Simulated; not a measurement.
# Na2Yb3P: a trial structure relaxed

The task: take a trial cell of Na2Yb3P to zero force and stress.

Method: DFT PBE, scalar-relativistic, plane waves, PAW.

### 1 The structure to begin with

Symmetry: P4mm, No. 99, tetragonal system. Conventional cell: a = 4.317 Å, b = 4.317 Å, c = 7.677 Å, α = 90.00°, β = 90.00°, γ = 90.00°. Na (site symmetry 4mm) has 4 Yb at 2.64 Å as nearest neighbours. Na (site symmetry 4mm) is surrounded by 1 P at 2.48 Å and 5 Yb at 2.61 to 2.71 Å. Around Yb (site symmetry 2mm) lie 2 Yb at 2.49 Å and 4 Na at 2.61 to 2.64 Å. Around Yb (site symmetry 4mm) lie 1 P at 2.49 Å and 4 Yb at 2.49 Å and 1 Na at 2.71 Å. Around P (site symmetry 4mm) lie 1 Na at 2.48 Å and 1 Yb at 2.49 Å.

Structure file:

```cif
data_structure
_symmetry_space_group_name_H-M 'P4mm'
_symmetry_Int_Tables_number 99
_cell_length_a 4.3168
_cell_length_b 4.3168
_cell_length_c 7.6771
_cell_angle_alpha 90.000
_cell_angle_beta 90.000
_cell_angle_gamma 90.000
_cell_volume 143.06
loop_
_atom_site_label
_atom_site_type_symbol
_atom_site_symmetry_multiplicity
_atom_site_Wyckoff_symbol
_atom_site_fract_x
_atom_site_fract_y
_atom_site_fract_z
_atom_site_occupancy
Na1 Na 1 b 0.50000 0.50000 0.88159 1
Na2 Na 1 a 0.00000 0.00000 0.88945 1
Yb1 Yb 2 c 0.50000 0.00000 0.07974 1
Yb2 Yb 1 a 0.00000 0.00000 0.24191 1
P1 P 1 a 0.00000 0.00000 0.56634 1
```

Recipe of the guess: random cell by space group and Wyckoff sites (P4mm, No. 99). Its size is a rough estimate.

### 2 A first look at the guess

input.yaml

```yaml
crystal:
  lattice:
    - [4.31684148, 0.0, 0.0]
    - [0.0, 4.31684148, 0.0]
    - [0.0, 0.0, 7.67705613]
  atoms:
    - { symbol: Na, position: [0.5, 0.5, 0.88159017] }
    - { symbol: Na, position: [0.0, 0.0, 0.88945171] }
    - { symbol: Yb, position: [0.5, 0.0, 0.07974203] }
    - { symbol: Yb, position: [0.0, 0.5, 0.07974203] }
    - { symbol: Yb, position: [0.0, 0.0, 0.2419118] }
    - { symbol: P, position: [0.0, 0.0, 0.56633532] }
basis:
  ecutwfc: 420
kpoints:
  mp_grid: { grid: [4, 4, 2] }
hamiltonian:
  xc: pbe
scf:
  occupations: { method: gaussian, width: 0.1 }
  lower_state_search: "off"
output:
  forces: true
  stress: true
  eigenvalues: true
```

Started as:

```sh
$ dft run input.yaml --threads 1 --pin off --max-ram 2560MiB --backend cpu --events-out ev --progress --plain --runs-dir out
```

Standard output, cut to the lines that bear on the results:

```text
Warning: RAYON_NUM_THREADS=1 ignored (pool sized by the plan → 1); use --threads N
[...]
Pseudopotentials: kind: paw
Pseudopotential: Na, paw, valence charge 9, recommended cutoff 420 eV (normal), Na.paw
Pseudopotential: Yb, paw, valence charge 24, recommended cutoff 420 eV (normal), Yb.paw
Pseudopotential: P, paw, valence charge 5, recommended cutoff 420 eV (normal), P.paw
Functional definition: PBE
[...]
Crystal: 6 atoms, lattice volume = 143.063 Å³
Basis set: ecut = 420 eV, 2801 PW (Γ), exchange–correlation on 60×60×108 points (8 copies of the dense FFT grid, shifted against one another)
Bands: 57, of which v1, the nominal top of the filled ones, is band 48 counted from 1 (47 counted from 0)
Symmetry: 8 space group operations
Space group: P4mm (ITA 99), of the structure as read, at distance tolerance 5.2e-5 Å
k-points: 12 of 32
[...]
SCF iter   1: F=—  HF=-45100.412095 eV  |F-HF|=—  |Δ(HF+E_count)|=         —  Δρ=1.13e-2  dr2=3.78e-1  ethr=1.77e-3  ⟨swp⟩=6.6  Hψ=2935  notcnv=0
[...]
SCF iter  13: F=-45100.328266 eV  HF=-45100.328266 eV  |F-HF|=1.24e-8  |Δ(HF+E_count)|=   3.75e-8  Δρ=4.52e-6  dr2=2.07e-8  ethr=1.05e-10  ⟨swp⟩=11.9  Hψ=4154  notcnv=0
[...]
SCF converged after 13 iterations
Free energy (F): -45100.328266 eV
[...]
E sigma→0 (E₀):  -45100.311599 eV
Entropy (-TS):   -0.033334 eV (-5.556 meV/atom)
Fermi energy:    9.753130 eV
[...]
--- Forces (eV/Å), atoms counted from 1 ---
  atom   1  Na     0.00000000     0.00000000    -4.06612843
  atom   2  Na     0.00000000     0.00000000    -4.19759971
  atom   3  Yb     0.00000000     0.00000000     1.55582457
  atom   4  Yb     0.00000000     0.00000000     1.55582457
  atom   5  Yb    -0.00000000     0.00000000     4.94371603
  atom   6  P      0.00000000     0.00000000     0.20830773
[...]
--- Stress (GPa, compression-positive) ---
       23.519351       0.000000      -0.000000
        0.000000      23.519351       0.000000
       -0.000000       0.000000      23.246189
  P = ⅓ Tr σ = 23.4283 GPa (234.283 kbar)
--- Band table (eV; the first three rows and the last of 12) ---
[...]
```

Run time: 5.5 s. Hardware: 1 thread of AMD EPYC 9R14 (Zen 4), shared host; peak memory 0.53 GiB.

From the probe: pressure 23.4 GPa, largest force 4.94 eV/Å, gap on this mesh none (metal). A cheap, loose relaxation comes first.

### 3 A loose first relaxation

input.yaml, as its differences from that of step 2:

```diff
@@ -25 +25,6 @@
   eigenvalues: true
+relax:
+  adjacent_minimum: "off"
+  f_tol: 0.04
+  max_steps: 70
+  cell: { stress_tol: 0.4 }
```

Started as:

```sh
$ dft run input.yaml --threads 1 --pin off --max-ram 2560MiB --backend cpu --events-out ev --progress --plain --runs-dir out
```

Standard output:

```text
Warning: RAYON_NUM_THREADS=1 ignored (pool sized by the plan → 1); use --threads N
Engine: dft, x86_64-unknown-linux-gnu
[... 5 set-up lines as earlier in the session ...]
  parameter kappa = 0.804
  parameter beta = 0.06672455060314922
  exchange = pbe_x(kappa = kappa, mu = beta*pi^2/3)
  correlation = pbe_c(beta = beta)
Crystal: 6 atoms, lattice volume = 143.063 Å³
Basis set: ecut = 420 eV, 2801 PW (Γ), exchange–correlation on 60×60×108 points (8 copies of the dense FFT grid, shifted against one another)
Bands: 57, of which v1, the nominal top of the filled ones, is band 48 counted from 1 (47 counted from 0)
[... 2 set-up lines as earlier in the session ...]
k-points: 12 of 32
Non-local potential: Na, projectors of the file, l = 0: 3, l = 1: 2, l = 2: 1
Non-local potential: Yb, projectors of the file, l = 0: 3, l = 1: 2, l = 2: 2, l = 3: 3
Non-local potential: P, projectors of the file, l = 0: 2, l = 1: 2, l = 2: 2
PAW form: soft (Blöchl's): semilocal exchange-correlation on the pseudo side does not see the compensation charge
PAW one-centre angular grid: Na, 110 points (default); XC on 64 Gauss nodes
PAW one-centre angular grid: Yb, 590 points (default); XC on 64 Gauss nodes
PAW one-centre angular grid: P, 110 points (default); XC on 64 Gauss nodes
Initial density: superposition of atomic densities (neutral atoms: chi_scale 0, normalization atom), corrected by the library's trained network
Initial wavefunctions: pseudopotential atomic-orbital guess
Functional: x = pbe(κ = 0.804, μ = 0.2195149727645171), c = pbe(β = 0.06672455060314922)
SCF iter   1: F=—  HF=-45100.412094 eV  |F-HF|=—  |Δ(HF+E_count)|=         —  Δρ=1.13e-2  dr2=3.78e-1  ethr=1.77e-3  ⟨swp⟩=6.6  Hψ=2935  notcnv=0
preconditioner: auto → LDOS  [metal: Δε(μ)=0.024 eV  Ē_g=11.569 eV  σ=0.100 eV  W_gap=0.13  n_scr=38 (ndim 8)  ℏωp=28.6 eV  f_vac=0.172  D(μ)=5.34/eV (n_scr^D=38)  β→1.0]
SCF iter   2: F=—  HF=-45100.422890 eV  |F-HF|=—  |Δ(HF+E_count)|=   1.08e-2  Δρ=2.31e-2  dr2=7.09e-1  ethr=3.98e-4  ⟨swp⟩=3.3  Hψ=1503  notcnv=0  defer=39  recentre
SCF iter   3: F=—  HF=-45100.384531 eV  |F-HF|=—  |Δ(HF+E_count)|=   3.84e-2  Δρ=1.66e-2  dr2=3.87e-1  ethr=3.98e-4  ⟨swp⟩=3.1  Hψ=1297  notcnv=0  defer=39
SCF iter   4: F=—  HF=-45100.328167 eV  |F-HF|=—  |Δ(HF+E_count)|=   5.64e-2  Δρ=1.82e-3  dr2=6.55e-3  ethr=3.98e-4  ⟨swp⟩=2.6  Hψ=1019  notcnv=0  defer=39
SCF iter   5: F=—  HF=-45100.328356 eV  |F-HF|=—  |Δ(HF+E_count)|=   1.89e-4  Δρ=1.32e-3  dr2=3.09e-3  ethr=6.90e-6  ⟨swp⟩=2.0  Hψ=1212  notcnv=0  defer=39
SCF iter   6: F=—  HF=-45100.328746 eV  |F-HF|=—  |Δ(HF+E_count)|=   3.90e-4  Δρ=1.85e-3  dr2=4.50e-3  ethr=3.25e-6  ⟨swp⟩=2.5  Hψ=1192  notcnv=0  defer=39
SCF iter   7: F=—  HF=-45100.328365 eV  |F-HF|=—  |Δ(HF+E_count)|=   3.81e-4  Δρ=8.01e-4  dr2=1.00e-3  ethr=3.25e-6  ⟨swp⟩=2.0  Hψ=733  notcnv=0  defer=39
SCF iter   8: F=—  HF=-45100.328346 eV  |F-HF|=—  |Δ(HF+E_count)|=   1.83e-5  Δρ=3.41e-4  dr2=2.59e-4  ethr=1.05e-6  ⟨swp⟩=1.1  Hψ=646  notcnv=0  defer=39
SCF iter   9: F=—  HF=-45100.328343 eV  |F-HF|=—  |Δ(HF+E_count)|=   3.31e-6  Δρ=1.53e-4  dr2=4.77e-5  ethr=2.73e-7  ⟨swp⟩=1.2  Hψ=694  notcnv=0  defer=39
SCF iter  10: F=—  HF=-45100.328267 eV  |F-HF|=—  |Δ(HF+E_count)|=   7.56e-5  Δρ=1.03e-4  dr2=1.95e-5  ethr=5.02e-8  ⟨swp⟩=1.8  Hψ=815  notcnv=0  defer=39
SCF iter  11: F=—  HF=-45100.328266 eV  |F-HF|=—  |Δ(HF+E_count)|=   8.17e-7  Δρ=3.24e-5  dr2=2.13e-6  ethr=2.05e-8  ⟨swp⟩=2.2  Hψ=945  notcnv=0  defer=39
SCF iter  12: F=—  HF=-45100.328266 eV  |F-HF|=—  |Δ(HF+E_count)|=   2.49e-8  Δρ=2.13e-5  dr2=7.77e-7  ethr=2.24e-9  ⟨swp⟩=1.7  Hψ=865  notcnv=0  defer=39
SCF iter  13: F=-45100.328266 eV  HF=-45100.328266 eV  |F-HF|=1.18e-8  |Δ(HF+E_count)|=   3.77e-8  Δρ=4.49e-6  dr2=2.03e-8  ethr=1.05e-10  ⟨swp⟩=11.9  Hψ=4174  notcnv=0
SCF 1 converged in 13 iterations: F = -45100.328266 eV  dr2 = 2.03e-8
relax step   1: F+E_penalty+E_count = -45100.32826639 eV  Δ(F+E_penalty+E_count) = +0.000e0 eV  max|allowed force component| = 4.944e0 eV/Å  Δτ_max = 0.0000 Å  P = +23.428 GPa  Ω = 143.063 Å³  (13 SCF iters, dr2 threshold 1.00e-7 eV, accepted)
[... from here on, the SCF cycles and remarks between the steps are left out ...]
relax step   2: F+E_penalty+E_count = -45104.16815676 eV  Δ(F+E_penalty+E_count) = -3.840e0 eV  max|allowed force component| = 2.951e0 eV/Å  Δτ_max = 0.1972 Å  P = +14.723 GPa  Ω = 160.228 Å³  energy of the carried Pulay correction = -2.862e-3 eV  (22 SCF iters, dr2 threshold 6.00e-7 eV, accepted)
relax step   3: F+E_penalty+E_count = -45106.40307287 eV  Δ(F+E_penalty+E_count) = -2.235e0 eV  max|allowed force component| = 2.275e0 eV/Å  Δτ_max = 0.1994 Å  P = +10.491 GPa  Ω = 173.946 Å³  energy of the carried Pulay correction = -4.928e-3 eV  (23 SCF iters, dr2 threshold 6.00e-7 eV, accepted)
relax step   4: F+E_penalty+E_count = -45108.20438094 eV  Δ(F+E_penalty+E_count) = -1.801e0 eV  max|allowed force component| = 1.646e0 eV/Å  Δτ_max = 0.1891 Å  P = +7.403 GPa  Ω = 187.789 Å³  energy of the carried Pulay correction = -6.841e-3 eV  (21 SCF iters, dr2 threshold 6.00e-7 eV, accepted)
relax step   5: F+E_penalty+E_count = -45109.42862918 eV  Δ(F+E_penalty+E_count) = -1.224e0 eV  max|allowed force component| = 1.230e0 eV/Å  Δτ_max = 0.1721 Å  P = +4.733 GPa  Ω = 200.061 Å³  energy of the carried Pulay correction = -8.411e-3 eV  (23 SCF iters, dr2 threshold 6.00e-7 eV, accepted)
relax step   6: F+E_penalty+E_count = -45110.20672927 eV  Δ(F+E_penalty+E_count) = -7.781e-1 eV  max|allowed force component| = 8.968e-1 eV/Å  Δτ_max = 0.1838 Å  P = +2.224 GPa  Ω = 210.126 Å³  energy of the carried Pulay correction = -9.620e-3 eV  (22 SCF iters, dr2 threshold 6.00e-7 eV, accepted)
relax step   7: F+E_penalty+E_count = -45110.62700363 eV  Δ(F+E_penalty+E_count) = -4.203e-1 eV  max|allowed force component| = 6.842e-1 eV/Å  Δτ_max = 0.1932 Å  P = +0.640 GPa  Ω = 214.769 Å³  energy of the carried Pulay correction = -1.015e-2 eV  (22 SCF iters, dr2 threshold 6.00e-7 eV, accepted)
relax step   8: F+E_penalty+E_count = -45110.89429381 eV  Δ(F+E_penalty+E_count) = -2.673e-1 eV  max|allowed force component| = 5.464e-1 eV/Å  Δτ_max = 0.2000 Å  P = +0.821 GPa  Ω = 208.489 Å³  energy of the carried Pulay correction = -9.428e-3 eV  (17 SCF iters, dr2 threshold 6.00e-7 eV, accepted)
relax step   9: F+E_penalty+E_count = -45111.09373906 eV  Δ(F+E_penalty+E_count) = -1.994e-1 eV  max|allowed force component| = 5.231e-1 eV/Å  Δτ_max = 0.1949 Å  P = -0.043 GPa  Ω = 207.536 Å³  energy of the carried Pulay correction = -9.315e-3 eV  (18 SCF iters, dr2 threshold 6.00e-7 eV, accepted)
relax step  10: F+E_penalty+E_count = -45111.24123344 eV  Δ(F+E_penalty+E_count) = -1.475e-1 eV  max|allowed force component| = 2.512e-1 eV/Å  Δτ_max = 0.2000 Å  P = +0.106 GPa  Ω = 202.495 Å³  energy of the carried Pulay correction = -8.710e-3 eV  (19 SCF iters, dr2 threshold 6.00e-7 eV, accepted)
relax step  11: F+E_penalty+E_count = -45111.29355106 eV  Δ(F+E_penalty+E_count) = -5.232e-2 eV  max|allowed force component| = 7.186e-2 eV/Å  Δτ_max = 0.2000 Å  P = +0.118 GPa  Ω = 202.327 Å³  energy of the carried Pulay correction = -8.689e-3 eV  (17 SCF iters, dr2 threshold 6.00e-7 eV, accepted)
relax step  12: F+E_penalty+E_count = -45111.29626583 eV  Δ(F+E_penalty+E_count) = -2.715e-3 eV  max|allowed force component| = 3.420e-2 eV/Å  Δτ_max = 0.0419 Å  P = +0.022 GPa  Ω = 203.727 Å³  energy of the carried Pulay correction = -8.859e-3 eV  (14 SCF iters, dr2 threshold 3.23e-7 eV, accepted)
relax step  13: F+E_penalty+E_count = -45111.75322863 eV  Δ(F+E_penalty+E_count) = -4.570e-1 eV  max|allowed force component| = 4.866e-2 eV/Å  Δτ_max = 0.0000 Å  P = +2.671 GPa  Ω = 203.727 Å³  stress off target by 6.38e0 GPa  SCF on the basis re-selected at this cell (its energy is not comparable with the rows above)  (24 SCF iters)
relax step  14: F+E_penalty+E_count = -45111.99458581 eV  Δ(F+E_penalty+E_count) = -2.414e-1 eV  max|allowed force component| = 1.784e-1 eV/Å  Δτ_max = 0.0593 Å  P = +1.775 GPa  Ω = 210.876 Å³  energy of the carried Pulay correction = -1.234e-3 eV  (18 SCF iters, dr2 threshold 6.00e-7 eV, accepted)
relax step  15: F+E_penalty+E_count = -45112.15204196 eV  Δ(F+E_penalty+E_count) = -1.575e-1 eV  max|allowed force component| = 8.139e-2 eV/Å  Δτ_max = 0.0437 Å  P = +0.848 GPa  Ω = 219.777 Å³  energy of the carried Pulay correction = -2.954e-3 eV  (22 SCF iters, dr2 threshold 6.00e-7 eV, accepted)
relax step  16: F+E_penalty+E_count = -45112.22223180 eV  Δ(F+E_penalty+E_count) = -7.019e-2 eV  max|allowed force component| = 4.707e-2 eV/Å  Δτ_max = 0.0379 Å  P = +0.302 GPa  Ω = 225.737 Å³  energy of the carried Pulay correction = -4.235e-3 eV  (18 SCF iters, dr2 threshold 6.00e-7 eV, accepted)
relax step  17: F+E_penalty+E_count = -45112.23184879 eV  Δ(F+E_penalty+E_count) = -9.617e-3 eV  max|allowed force component| = 2.242e-2 eV/Å  Δτ_max = 0.0277 Å  P = -0.021 GPa  Ω = 229.834 Å³  energy of the carried Pulay correction = -5.171e-3 eV  (21 SCF iters, dr2 threshold 6.00e-7 eV, accepted)
relax step  18: F+E_penalty+E_count = -45112.24122567 eV  Δ(F+E_penalty+E_count) = -9.377e-3 eV  max|allowed force component| = 2.315e-2 eV/Å  Δτ_max = 0.0000 Å  P = +0.021 GPa  Ω = 229.834 Å³  stress off target by 4.58e-2 GPa  SCF on the basis re-selected at this cell (its energy is not comparable with the rows above)  (14 SCF iters)
basis re-selected at this cell: Δ(F+E_penalty+E_count) = -9.377e-3 eV, ΔP = +0.042 GPa vs the last step (what re-selecting the basis moved, of the pressure what is left beyond the Pulay correction that the steps carried, after the strain that the cell walked since its last selection, with what the two solves' SCF thresholds leave and, on support functions, any second-order correction that the steps lacked; it is no measure of the basis error at this ecutwfc). The dense FFT grid was sized anew with the basis: this SCF ran on 30×30×80 points, the steps before it on 30×30×72, so part of this shift can come from that change (see relax.cell in the input reference). This SCF's stress stands 4.58e-2 GPa from its target on what of the cell is left free (relax.cell.stress_tol is 4.00e-1 GPa) and its largest allowed force component is 2.31e-2 eV/Å (relax.f_tol is 4.00e-2 eV/Å): within both
SCF converged after 14 iterations
Free energy (F): -45112.241226 eV
Harris-Foulkes:  -45112.241226 eV  (|F-HF|=0.00e0)
Internal energy: -45112.186295 eV  (E = F + TS)
E sigma→0 (E₀):  -45112.213761 eV
Entropy (-TS):   -0.054930 eV (-9.155 meV/atom)
Fermi energy:    5.322017 eV
--- Per-component energies (eV) ---
  E_band       = -782.175193
  E_kinetic    = 1371.679656
  E_local      = -29578.245188  (includes V_loc(G=0)·N_el)
  E_nonlocal   = 1917.336705
  E_hartree    = 13006.538504
  E_xc         = -625.745807
  E_vxc        = -766.128721  (∫ρ·V_xc dr)
  E_paw        = -23159.088675  (= ΣΔE_a)
  E_vpaw       = 260.098644  (= ΣTr[D̂ρ^β])
  E_aug_tail   = -0.000059  (compensation charges beyond the density's cutoff)
  E_ewald      = -8044.661431
  E_smearing   = -0.054930  (= −TS)
  E_closure    = 0.000000  (closes the sum)
  Σ components = -45112.241226   (vs F -45112.241226, Δ=0.00e0)
--- Forces (eV/Å), atoms counted from 1 ---
  atom   1  Na     0.00000000     0.00000000    -0.00525388
  atom   2  Na    -0.00000000    -0.00000000     0.00210612
  atom   3  Yb     0.00000000     0.00000000     0.00007238
  atom   4  Yb    -0.00000000    -0.00000000     0.00007238
  atom   5  Yb    -0.00000000    -0.00000000     0.02314169
  atom   6  P      0.00000000     0.00000000    -0.02016098
  max |Σ_I F_I| component: 2.23e-5 eV/Å
--- Stress (GPa, compression-positive) ---
        0.008794      -0.000000       0.000000
       -0.000000       0.008794       0.000000
        0.000000       0.000000       0.045846
  P = ⅓ Tr σ = 0.0211 GPa (0.211 kbar)
--- Band table (eV; the first three rows and the last of 12) ---
  k-point 0: bands = ["-47.0974", "-46.5164", "-46.3496", "-46.2821", "-46.2586", "-19.0747", "-19.0747", "-19.0414", "-19.0414", "-18.9755", "-18.7757", "-18.6704", "-18.6704", "-18.6011", "-18.5666", "-18.4889", "-18.4032", "-18.4032", "-18.3953", "-18.3953", "-3.3867", "1.1035", "2.8576", "4.2656", "4.4413", "4.7997", "4.8167", "4.8167", "4.8390", "4.8426", "4.8426", "4.8623", "4.8623", "4.8670", "4.9095", "4.9430", "4.9430", "4.9640", "4.9916", "5.0046", "5.0112", "5.0112", "5.0210", "5.0214", "5.0745", "5.0745", "5.1354", "5.2742", "5.2742", "6.1315", "6.7746", "6.8696", "6.8696", "7.0418", "8.0445", "9.1739", "9.1739"]
[... 3 lines left out ...]
--- Relaxed structure (16 steps of the walk, 16 accepted, 2 SCFs on fresh bases) ---
  F+E_penalty+E_count = -45112.24122567 eV   max|allowed force component| = 2.315e-2 eV/Å   (the final SCF, on the basis selected at the relaxed cell)
  cell:  # Å, volume = 229.8342 Å³
    - [4.461052772272643, -1.5896357235725754e-33, -2.483557437500341e-32]
    - [-1.5896357235725754e-33, 4.461052772272643, 0.0]
    - [-4.416750056286312e-32, 0.0, 11.548879395957503]
  atoms:
    - { symbol: Na, position: [0.5, 0.5, 0.6196409484860164] }
    - { symbol: Na, position: [2.9882307082871545e-34, 5.271098971615262e-82, 0.8538618492698927] }
    - { symbol: Yb, position: [0.5, 2.1382117680737565e-50, 0.12746209123044075] }
    - { symbol: Yb, position: [-5.265420517090702e-34, 0.5, 0.12746209123044075] }
    - { symbol: Yb, position: [-1.1957570159288946e-33, 0.0, 0.39176660705575655] }
    - { symbol: P, position: [-3.5366151928561567e-34, -2.635549485807631e-82, 0.6185794727274527] }
```

Run time: 2.8 min. Hardware: 1 thread of AMD EPYC 9R14 (Zen 4), shared host; peak memory 0.65 GiB.

The steps of the relaxation:

| step | E - E(step 1) (eV/cell) | largest force component (eV/Å) | pressure (GPa) | volume (Å³) |
| --- | --- | --- | --- | --- |
| 1 | 0.0000 | 4.9437 | 23.43 | 143.06 |
| 2 | -3.8399 | 2.9508 | 14.72 | 160.23 |
| 3 | -6.0748 | 2.2747 | 10.49 | 173.95 |
| 4 | -7.8761 | 1.6464 | 7.40 | 187.79 |
| 5 | -9.1004 | 1.2303 | 4.73 | 200.06 |
| 6 | -9.8785 | 0.8968 | 2.22 | 210.13 |
| 7 | -10.2987 | 0.6842 | 0.64 | 214.77 |
| 8 | -10.5660 | 0.5464 | 0.82 | 208.49 |
| 9 | -10.7655 | 0.5231 | -0.04 | 207.54 |
| 10 | -10.9130 | 0.2512 | 0.11 | 202.49 |
| 11 | -10.9653 | 0.0719 | 0.12 | 202.33 |
| 12 | -10.9680 | 0.0342 | 0.02 | 203.73 |
| 13 | -11.4250 | 0.0487 | 2.67 | 203.73 |
| 14 | -11.6663 | 0.1784 | 1.78 | 210.88 |
| 15 | -11.8238 | 0.0814 | 0.85 | 219.78 |
| 16 | -11.8940 | 0.0471 | 0.30 | 225.74 |
| 17 | -11.9036 | 0.0224 | -0.02 | 229.83 |
| 18 | -11.9130 | 0.0231 | 0.02 | 229.83 |

Step 1 is the start. Steps 13, 18 each repeat the geometry before them on a plane-wave basis chosen anew, so the energy can jump there without any move.

|  | before | after | change |
| --- | --- | --- | --- |
| a (Å) | 4.317 | 4.461 | +3.3 % |
| b (Å) | 4.317 | 4.461 | +3.3 % |
| c (Å) | 7.677 | 11.549 | +50.4 % |
| volume (Å³/atom) | 23.84 | 38.31 | +60.7 % |
| shortest distance (Å) | 2.481 | 2.619 | +5.6 % |
| space group (0.01 Å) | P4mm | P4mm | same |

Forces and stress were held to the start's 8 operations: a distortion of lower symmetry was not tested.

(Continued in part 2 of 2.)
